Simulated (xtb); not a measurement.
# GFN2-xTB run of BSiH5TeO (SMILES [SiH3]OB[TeH])

Aim: the energy difference between two shapes of BSiH5TeO at GFN2-xTB, from 2 runs. 

The calculation is run with xtb 6.7.1.

3 further runs of the same task are left out: 3 set aside as unsound or not needed.

### 1 The system as given

BSiH5TeO has 9 atoms, charge 0, and is taken as a singlet. As SMILES, `[SiH3]OB[TeH]`. The shape was relaxed beforehand at GFN2-xTB. This is one conformer, not always the lowest.

Bond lengths: Si1–O2 1.614 Å, O2–B3 1.316 Å, B3–Te4 2.145 Å, Si1–H5 1.462 Å, Si1–H6 1.467 Å, Si1–H7 1.459 Å, B3–H8 1.175 Å, Te4–H9 1.645 Å. Some angles: Si1–O2–B3 154.9°, O2–B3–Te4 122.1°, O2–Si1–H5 105.1°, O2–Si1–H6 110.7°, O2–Si1–H7 103.7°, O2–B3–H8 118.4°, Te4–B3–H8 119.6°, B3–Te4–H9 93.7°, H5–Si1–H6 110.8°, H5–Si1–H7 114.4°.

### 2 Energy and forces at GFN2-xTB

The input, .CHRG:

```
0
```

The input, .UHF:

```
0
```

The input, struc.xyz:

```xyz
9

Si     0.827560     0.733900    -1.361460
O      0.337740    -0.419780    -0.345150
B     -0.321220    -0.894350     0.690840
Te    -1.333990     0.387370     2.080620
H     -0.215010     0.809760    -2.383660
H      0.964720     2.016110    -0.662020
H      2.113160     0.243890    -1.847540
H     -0.351720    -2.058910     0.847180
H     -1.932640    -0.864180     2.963990
```

Command:

```console
$ xtb --json --gfn 2 --grad -- struc.xyz | tee struc.out
```

Output:

```text
* xtb version 6.7.1
[...]
          :  # basis functions                  33          :
[...]
          :  # electrons                        24          :
[...]
          :  Hamiltonian                  GFN2-xTB          :
[...]
          :  net charge                          0          :
          :  unpaired electrons                  0          :
[...]
   *** convergence criteria satisfied after 15 iterations ***
[...]
         ::                     SUMMARY                     ::
         :::::::::::::::::::::::::::::::::::::::::::::::::::::
         :: total energy             -12.777011298229 Eh    ::
         :: gradient norm              0.000750483198 Eh/a0 ::
         :: HOMO-LUMO gap              3.624366969635 eV    ::
         ::.................................................::
         :: SCC energy               -12.861179477707 Eh    ::
         :: -> isotropic ES            0.051956677409 Eh    ::
         :: -> anisotropic ES         -0.002494828433 Eh    ::
         :: -> anisotropic XC         -0.003443820447 Eh    ::
         :: -> dispersion             -0.006060026603 Eh    ::
         :: repulsion energy           0.084168179478 Eh    ::
         :: add. restraining           0.000000000000 Eh    ::
         :: total charge               0.000000000000 e     ::
         :::::::::::::::::::::::::::::::::::::::::::::::::::::
[...]
        12        2.0000           -0.3544640              -9.6455 (HOMO)
        13                         -0.2212709              -6.0211 (LUMO)
[...]
     #   Z          covCN         q      C6AA      α(0)
     1  14 Si       3.549     0.509    98.824    19.150
     2   8 O        1.564    -0.395    20.809     6.155
     3   5 B        2.703     0.321    16.787     6.874
     4  52 Te       1.911    -0.041   424.727    38.091
     5   1 H        0.919    -0.090     5.228     3.576
     6   1 H        0.917    -0.095     5.389     3.631
     7   1 H        0.919    -0.091     5.248     3.583
     8   1 H        0.937    -0.128     6.652     4.033
     9   1 H        0.952     0.009     2.898     2.661
[...]
     #   Z sym  total        # sym  WBO       # sym  WBO       # sym  WBO
 ---------------------------------------------------------------------------
     1  14 Si   3.834 --     2 O    1.081     6 H    0.894     5 H    0.893
                             7 H    0.893
     2   8 O    2.439 --     3 B    1.267     1 Si   1.081
     3   5 B    3.387 --     2 O    1.267     4 Te   1.095     8 H    0.974
     4  52 Te   2.092 --     3 B    1.095     9 H    0.980
     5   1 H    0.992 --     1 Si   0.893
     6   1 H    0.991 --     1 Si   0.894
     7   1 H    0.992 --     1 Si   0.893
     8   1 H    0.984 --     3 B    0.974
     9   1 H    0.999 --     4 Te   0.980
 ---------------------------------------------------------------------------
[...]
molecular dipole:
                 x           y           z       tot (Debye)
 q only:        0.005       0.390      -0.106
   full:        0.375       0.037      -0.588       1.775
molecular quadrupole (traceless):
[...]
          | TOTAL ENERGY              -12.777011298229 Eh   |
          | GRADIENT NORM               0.000750483198 Eh/α |
          | HOMO-LUMO GAP               3.624366969635 eV   |
           -------------------------------------------------
[...]
```

Standard error:

```text
normal termination of xtb
```

Wall time 0.039 s (1 thread of Intel Xeon Platinum 8559C (Emerald Rapids), shared host).

### 3 The distorted shape: energy and one-electron properties at GFN2-xTB

.CHRG is that of step 2.

.UHF is that of step 2.

The input, coord:

```
$coord angs
     0.7975950     0.6897170    -1.3096940  Si
     0.3335620    -0.4194990    -0.3280470  O
    -0.4145100    -0.8599960     0.7467520  B
    -1.3062040     0.3368680     2.0111240  Te
    -0.1326920     0.8414190    -2.3572320  H
     0.9188100     1.9180520    -0.6295470  H
     2.0515840     0.3495370    -1.8665350  H
    -0.3869120    -2.1374780     0.8481500  H
    -1.9528270    -0.7569620     2.9422800  H
$end
```

Command:

```console
$ xtb --iterations 50 --vfukui --gfn 2 --norestart -- coord > run.log
```

Output:

```text
* xtb version 6.7.1
[...]
          :  # basis functions                  33          :
[...]
          :  # electrons                        24          :
[...]
          :  Hamiltonian                  GFN2-xTB          :
[...]
          :  net charge                          0          :
          :  unpaired electrons                  0          :
[...]
   *** convergence criteria satisfied after 16 iterations ***
[...]
         ::                     SUMMARY                     ::
         :::::::::::::::::::::::::::::::::::::::::::::::::::::
         :: total energy             -12.752516385655 Eh    ::
         :: gradient norm              0.159096416851 Eh/a0 ::
         :: HOMO-LUMO gap              4.133384122755 eV    ::
         ::.................................................::
         :: SCC energy               -12.867475929044 Eh    ::
         :: -> isotropic ES            0.054675452561 Eh    ::
         :: -> anisotropic ES         -0.002489471257 Eh    ::
         :: -> anisotropic XC         -0.002936450799 Eh    ::
         :: -> dispersion             -0.006238281245 Eh    ::
         :: repulsion energy           0.114959543389 Eh    ::
         :: add. restraining           0.000000000000 Eh    ::
         :: total charge              -0.000000000000 e     ::
         :::::::::::::::::::::::::::::::::::::::::::::::::::::
[...]
        12        2.0000           -0.3795311             -10.3276 (HOMO)
        13                         -0.2276320              -6.1942 (LUMO)
[...]
     #   Z          covCN         q      C6AA      α(0)
     1  14 Si       3.585     0.497    98.408    19.067
     2   8 O        1.574    -0.398    20.869     6.164
     3   5 B        2.641     0.327    16.920     6.940
     4  52 Te       1.948    -0.019   422.970    38.011
     5   1 H        0.929    -0.104     5.692     3.731
     6   1 H        0.929    -0.109     5.898     3.797
     7   1 H        0.928    -0.106     5.780     3.759
     8   1 H        0.857    -0.140     7.255     4.220
     9   1 H        0.961     0.053     2.275     2.358
[...]
     #   Z sym  total        # sym  WBO       # sym  WBO       # sym  WBO
 ---------------------------------------------------------------------------
     1  14 Si   3.936 --     2 O    1.177     6 H    0.900     5 H    0.898
                             7 H    0.898
     2   8 O    2.425 --     1 Si   1.177     3 B    1.159
     3   5 B    3.417 --     4 Te   1.237     2 O    1.159     8 H    0.960
     4  52 Te   2.205 --     3 B    1.237     9 H    0.960
     5   1 H    0.989 --     1 Si   0.898
     6   1 H    0.988 --     1 Si   0.900
     7   1 H    0.989 --     1 Si   0.898
     8   1 H    0.980 --     3 B    0.960
     9   1 H    0.997 --     4 Te   0.960
 ---------------------------------------------------------------------------
[...]
molecular dipole:
                 x           y           z       tot (Debye)
 q only:       -0.381       0.279       0.444
   full:       -0.017      -0.137      -0.049       0.372
molecular quadrupole (traceless):
[...]
          | TOTAL ENERGY              -12.752516385655 Eh   |
          | GRADIENT NORM               0.159096416851 Eh/α |
          | HOMO-LUMO GAP               4.133384122755 eV   |
           -------------------------------------------------
[...]
```

Standard error:

```text
normal termination of xtb
```

Run time: 0.046 s. Hardware: 1 thread of Intel Xeon Platinum 8559C (Emerald Rapids), shared host.

Atomic charges (e):

```csv
atom,Mulliken
Si1,+0.497
O2,-0.398
B3,+0.327
Te4,-0.019
H5,-0.104
H6,-0.109
H7,-0.106
H8,-0.140
H9,+0.053
```

### 4 What came out

Level: GFN2-xTB.

| quantity | value |
| --- | --- |
| first shape: total energy | -12.77701 Eh |
| first shape: dipole moment | 1.77 D |
| first shape: HOMO energy | -9.65 eV |
| first shape: LUMO energy | -6.02 eV |
| first shape: HOMO–LUMO gap | 3.62 eV |
| first shape: dispersion energy | -15.91 kJ/mol |
| first shape: largest force on an atom | 0.023 eV/Å |
| first shape: mean polarisability (D4 model) | 87.8 bohr³ |
| distorted shape: total energy | -12.75252 Eh |
| distorted shape: dipole moment | 0.37 D |
| distorted shape: HOMO energy | -10.33 eV |
| distorted shape: LUMO energy | -6.19 eV |
| distorted shape: HOMO–LUMO gap | 4.13 eV |
| distorted shape: dispersion energy | -16.38 kJ/mol |
| distorted shape: mean polarisability (D4 model) | 88.0 bohr³ |
| energy change with the atoms displaced | 0.667 eV |

With the atoms displaced the energy rises by 0.67 eV (64.3 kJ/mol). Mulliken charges (distorted shape) run from -0.40 on O2 to +0.50 on Si1.
